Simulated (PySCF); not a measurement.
**Br2 (bromine): HF/STO-3G**

What is the vertical ionisation energy of Br2 (bromine) at HF/STO-3G? The job is set up through a Python script.

Program for the calculation: PySCF 2.14.0.

4 further runs of the same task are left out: 4 set aside as unsound or not needed. Runs told in other sessions of the task aren't counted.

## 1. The system as given

Br2: 2 atoms, total charge 0, spin state singlet. As SMILES, `BrBr`. The coordinates come from a GFN2-xTB relaxation.

Bond lengths: Br1–Br2 2.282 Å.

## 2. A single-point energy at HF/STO-3G

The input, run.py:

```python
# BrBr
from pyscf import gto

molecule = gto.M(
    atom='''
Br     1.838930    -0.614992     0.942199
Br    -1.838930     0.614992    -0.942199
''',
    spin=0,
    unit='bohr',
    max_memory=1860,
    basis='sto-3g',
    verbose=3,
)

myscf = molecule.RHF()
myscf.conv_tol = 1e-10
myscf.kernel()
if not myscf.converged:
    myscf = myscf.newton().run(myscf.mo_coeff, myscf.mo_occ)

e_tot = myscf.e_tot
print('E = %.10f Eh' % e_tot)
```

On the command line:

```bash
$ OMP_NUM_THREADS=1 python run.py
```

What it wrote:

```text
converged SCF energy = -5089.32785788608
E = -5089.3278578861 Eh
```

It took 0.64 s on 1 thread of Arm Neoverse V2, shared host; peak memory 0.12 GiB.

## 3. The doublet cation, same level

The input, input.py:

```python
from pyscf import gto, scf

system = gto.M(
    atom='''
Br       0.973120      -0.325440       0.498590
Br      -0.973120       0.325440      -0.498590
''',
    charge=1,
    basis='sto-3g',
    verbose=3,
    max_memory=1860,
    spin=1,
)

mf = scf.UHF(system)
mf.conv_tol = 1e-10
mf.kernel()
if not mf.converged:
    mf = mf.newton().run(mf.mo_coeff, mf.mo_occ)

energy = mf.e_tot
print('Final energy', energy)
```

On the command line:

```bash
$ OMP_NUM_THREADS=1 python input.py
```

What it wrote:

```text
converged SCF energy = -5089.01847666245  <S^2> = 0.7505755  2S+1 = 2.0005754
Final energy -5089.018476662449
```

Run time: 0.54 s. Hardware: 1 thread of Arm Neoverse V2, shared host; peak memory 0.1 GiB.

## 4. Results

At HF/STO-3G:

| quantity | value |
| --- | --- |
| singlet Br2: total energy | -5089.32786 Eh |
| singlet Br2: dipole moment | 0.00 D |
| singlet Br2: HOMO energy | -8.44 eV |
| singlet Br2: LUMO energy | 4.50 eV |
| singlet Br2: HOMO–LUMO gap | 12.94 eV |
| doublet cation: total energy | -5089.01848 Eh |
| doublet cation: HOMO energy (highest over α and β) | -16.86 eV |
| doublet cation: LUMO energy (lowest over α and β) | -8.39 eV |
| doublet cation: ⟨S²⟩ | 0.751 |
| vertical ionisation energy (to the doublet cation) | 8.419 eV |

The vertical ionisation energy comes to 8.42 eV (194 kcal/mol). The negative HOMO energy of the first species, 8.44 eV, lies 0.02 eV above that difference. In a minimal basis such a difference can be off by several eV, whatever the method.
